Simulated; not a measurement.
# C3H7BO (SMILES BCC(C)=O) at CCSD(T)/def2-SVP

What is the vertical singlet–triplet gap of C3H7BO at CCSD(T)/def2-SVP? 

The calculation is run with an electronic-structure code.

46 further runs of the same task are left out: 46 set aside as unsound or not needed. Runs told in other sessions of the task aren't counted.

### 1 Starting point

The species is C3H7BO (12 atoms), meant as a singlet with charge 0. As SMILES, `BCC(C)=O`. The shape is that of a PBE0-D4/def2-TZVP optimisation. This is one conformer, not always the lowest.

Bond lengths: B1–C2 1.557 Å, C2–C3 1.504 Å, C3–C4 1.505 Å, C3–O5 1.206 Å, B1–H6 1.195 Å, B1–H7 1.197 Å, C2–H8 1.107 Å, C2–H9 1.092 Å, C4–H10 1.088 Å, C4–H11 1.092 Å, C4–H12 1.095 Å. Some angles: B1–C2–C3 115.3°, C2–C3–C4 117.0°, C2–C3–O5 120.9°, C4–C3–O5 122.0°, B1–C2–H8 100.6°, B1–C2–H9 112.9°, C3–C2–H8 109.6°, C3–C2–H9 110.4°, C2–B1–H6 119.8°, C2–B1–H7 121.1°.

### 2 A single-point energy at CCSD(T)/def2-SVP

Contents of molecule.yaml:

```yaml
crystal:
  periodic: [false, false, false]
  atoms:
    - {symbol: B, position_ang: [-1.581200, 0.801000, 0.222700]}
    - {symbol: C, position_ang: [-0.384500, 0.117100, 0.946500]}
    - {symbol: C, position_ang: [0.927400, 0.170900, 0.212200]}
    - {symbol: C, position_ang: [1.083400, -0.737900, -0.977300]}
    - {symbol: O, position_ang: [1.804700, 0.920200, 0.564200]}
    - {symbol: H, position_ang: [-2.525100, 1.170600, 0.856000]}
    - {symbol: H, position_ang: [-1.603000, 0.910600, -0.969000]}
    - {symbol: H, position_ang: [-0.743000, -0.928900, 0.990700]}
    - {symbol: H, position_ang: [-0.259300, 0.457700, 1.976000]}
    - {symbol: H, position_ang: [1.975700, -0.468400, -1.539000]}
    - {symbol: H, position_ang: [0.203200, -0.697900, -1.623000]}
    - {symbol: H, position_ang: [1.178600, -1.770300, -0.625900]}
basis:
  gaussian:
    orbitals: def2-SVP
correlation:
  method: ccsd_t
  frozen_orbitals: {B: 1, C: 1, H: 0, O: 1}
accuracy: high
scf:
  omitted_lower_state_checks: [cluster_reference, increment]
```

The run is started by

```console
$ dft run molecule.yaml --threads 1 --pin off --max-ram 2610MiB --events-out events.jsonl --progress --plain --runs-dir runs
```

The log of the run (excerpt; [...] marks lines left out):

```text
Warning: RAYON_NUM_THREADS=1 ignored (pool sized by the plan → 1); use --threads N
Functional definition: HF
  name "HF"
[...]
2594 factors; integrals over basis functions are off by at most 3.5e-9 eV
[...]
mean field -5906.13429232 eV, -217.0464319212 hartree, gradient 2.0e-8 eV, S^2 0.000000; 0 other end points of the search recorded, 0 dependent functions left out
5 core orbitals not correlated: weight in the atoms' cores, before any rotation towards them, 1.000 or more for the frozen orbitals, at most 0.000 for the correlated occupied ones
reference -5906.13429232 eV, -217.0464319212 hartree; 14, 14 occupied and 86, 86 virtual orbitals, 2594 factors
second order -18.33607635 eV of doubles, -0.00000000 eV of singles
cycle   1  -19.07792410 eV  change   -7.4e-1 eV  update   1.1e-1
[...]
cycle  24  -19.74468104 eV  change   -1.1e-9 eV  update   3.4e-9
perturbative correction -0.61353353 eV, -0.0225469413 hartree
Total energy: -5926.49250689 eV, -217.7945825072 hartree
Checks for a lower state left out: cluster_reference, increment
```

It took 65 s on 1 thread of Arm Neoverse V2, shared host; peak memory 0.94 GiB.

### 3 The triplet, same level

Contents of input.yaml:

```yaml
basis:
  gaussian:
    orbitals: def2-SVP
crystal:
  periodic: [false, false, false]
  atoms:
    - {symbol: B, position_ang: [-1.581200, 0.801000, 0.222700]}
    - {symbol: C, position_ang: [-0.384500, 0.117100, 0.946500]}
    - {symbol: C, position_ang: [0.927400, 0.170900, 0.212200]}
    - {symbol: C, position_ang: [1.083400, -0.737900, -0.977300]}
    - {symbol: O, position_ang: [1.804700, 0.920200, 0.564200]}
    - {symbol: H, position_ang: [-2.525100, 1.170600, 0.856000]}
    - {symbol: H, position_ang: [-1.603000, 0.910600, -0.969000]}
    - {symbol: H, position_ang: [-0.743000, -0.928900, 0.990700]}
    - {symbol: H, position_ang: [-0.259300, 0.457700, 1.976000]}
    - {symbol: H, position_ang: [1.975700, -0.468400, -1.539000]}
    - {symbol: H, position_ang: [0.203200, -0.697900, -1.623000]}
    - {symbol: H, position_ang: [1.178600, -1.770300, -0.625900]}
magnetization:
  spin_polarized: true
  initial_magnetization: 2
correlation:
  method: ccsd_t
  frozen_orbitals: {B: 1, C: 1, H: 0, O: 1}
accuracy: high
scf:
  omitted_lower_state_checks: [cluster_reference, increment]
```

The run is started by

```console
$ dft run input.yaml --threads 1 --pin off --max-ram 2610MiB --events-out events.jsonl --progress --plain --runs-dir runs
```

The log of the run (excerpt; [...] marks lines left out):

```text
Warning: RAYON_NUM_THREADS=1 ignored (pool sized by the plan → 1); use --threads N
Functional definition: HF
  name "HF"
[...]
2595 factors; integrals over basis functions are off by at most 3.5e-9 eV
[...]
mean field -5902.88282128 eV, -216.9269425645 hartree, gradient 2.7e-8 eV, S^2 2.016807; 4 other end points of the search recorded, 0 dependent functions left out
5 core orbitals not correlated: weight in the atoms' cores, before any rotation towards them, 1.000 or more for the frozen orbitals, at most 0.000 for the correlated occupied ones
reference -5902.88282128 eV, -216.9269425645 hartree; 15, 13 occupied and 85, 87 virtual orbitals, 2595 factors
second order -16.93475332 eV of doubles, -0.00000000 eV of singles
cycle   1  -18.12139458 eV  change    -1.2e0 eV  update   9.8e-2
[...]
cycle  33  -18.79869531 eV  change    1.5e-9 eV  update   1.6e-9
perturbative correction -0.53725612 eV, -0.0197437981 hartree
Total energy: -5922.21877271 eV, -217.6375256730 hartree
Checks for a lower state left out: cluster_reference, increment
```

It took 4.4 min on 1 thread of Arm Neoverse V2, shared host; peak memory 2 GiB.

### 4 What came out

Level: CCSD(T)/def2-SVP, 5 core orbitals frozen.

| quantity | value |
| --- | --- |
| singlet: total energy | -217.79458 Eh |
| singlet: correlation energy (5 core orbitals frozen) | -748.2 mEh |
| singlet: (T) correction | -22.55 mEh |
| singlet: T1 diagnostic | 0.013 |
| triplet: total energy | -217.63753 Eh |
| triplet: correlation energy (5 core orbitals frozen) | -710.6 mEh |
| triplet: (T) correction | -19.74 mEh |
| triplet: ⟨S²⟩ of the reference determinant | 2.017 |
| triplet: T1 diagnostic | 0.023 |
| vertical energy of the triplet above the singlet | 4.274 eV |

In words: At this shape the triplet lies 4.27 eV (99 kcal/mol) above the singlet. The triples (singlet) make up 3.0 % of the correlation energy. The triples (triplet) make up 2.8 % of the correlation energy.
